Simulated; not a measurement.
# TaC+ (triplet): wave-function methods side by side, def2-SVP

The task here is to estimate one member of a computed series from the others.

Program: an electronic-structure code, Gaussian basis. Level of theory: def2-SVP, core rule «outside noble gas», up to 5 orbitals frozen. These are calculated values, not measurements.

To be run: UHF; CCSD(T) on ROHF; CCSD(T) on UHF; CISD as a restricted active space (open shells left free, so some higher excitations enter); CCSDT(Q) on ROHF; CCSDT(Q) on UHF.

23 further runs of the same task are left out: 11 for a known fault of the program, 5 that didn't finish, 7 set aside as unsound or not needed. Runs told in other sessions of the task aren't counted.

## The geometry

The geometry is a PBE0/def2-TZVP stationary point (not a proven minimum) of the parent state, kept for this charge and spin. No spin-orbit coupling is included. Elements past krypton take def2 core potentials.

2 atoms, charge 1, spin multiplicity 3.

Atoms are counted from 1 here; the program's logs count them from 0.

Bond lengths: Ta1–C2 1.764 Å.

The first run:

in.yaml reads:

```yaml
crystal:
  periodic: [false, false, false]
  atoms:
    - {symbol: Ta, position_ang: [0.000000, 0.000000, 0.000000]}
    - {symbol: C, position_ang: [0.000000, 0.000000, 1.764200]}
basis:
  gaussian: {orbitals: def2-SVP}
total_charge: 1
magnetization: {spin_polarized: true, initial_magnetization: 2}
hamiltonian: {xc: hf}
output: {orbitals: {seedname: orbitals}}
```

Started as:

```bash
> dft run in.yaml --threads 1 --pin off --events-out ev --progress --plain --max-ram 2393MiB
```

Steps of the session up to this table: UHF; CCSD(T) on ROHF; CCSD(T) on UHF; CISD as a restricted active space (open shells left free, so some higher excitations enter); CCSDT(Q) on ROHF; CCSDT(Q) on UHF.

One of the session's tables, all rows but one given; the rest of the session is left out.

It belongs to the step «Misses and costs». 

```
   method  from RCCSDT(Q) (kJ/mol)
     ROHF                   +626.3
     RMP2                    +31.8
     UMP2                   +149.1
    RCCSD                    +45.2
    UCCSD                    +44.1
 RCCSD(T)                     +7.6
 UCCSD(T)                    +10.1
   RCCSDT                        ?
   UCCSDT                     +5.3
RCCSDT(Q)                        0
UCCSDT(Q)                     -1.0
```

Q: Estimate the row for RCCSDT from the others.

The run gave: from RCCSDT(Q) (kJ/mol): +6.3. In the column «from RCCSDT(Q) (kJ/mol)» it lies between UCCSDT (+5.3) and RCCSD(T) (+7.6).

Not comparable, so not listed: CISD as a restricted active space (open shells left free, so some higher excitations enter) (they don't share determinant, frozen orbitals or solution with the rows shown, or repeat one).

Left out of the table: UHF (another determinant or state than the rows shown).

Limits of these values: The determinant of HF (⟨S²⟩ 2.69) is far from a pure spin state, so its energy mixes those of several spin states; that is harmless only where they are near-degenerate. The program flags UCCSD(T) as in doubt, so read those rows with care; the flags are large difference, large orbital response. Warnings: spin contamination; coupled cluster took another determinant than the lowest. Restricted and unrestricted rows rest on different reference determinants; a gap between their highest levels can come from leftover correlation error, from unlike frozen cores or from another state. Warnings in the runs' records: large orbital response.

Cost: 6 timed runs behind this (inputs of 2 atoms) took 3.5 to 54 s of wall time each (median 21 s), on one thread of Arm Neoverse V1. Among them: CCSD(T)/def2-SVP (2 runs), 17 to 25 s each; CCSDT(Q)/def2-SVP (2 runs), 54 s each. Each time covers all that its run computed. The hosts were shared with other jobs. The program was a development build.
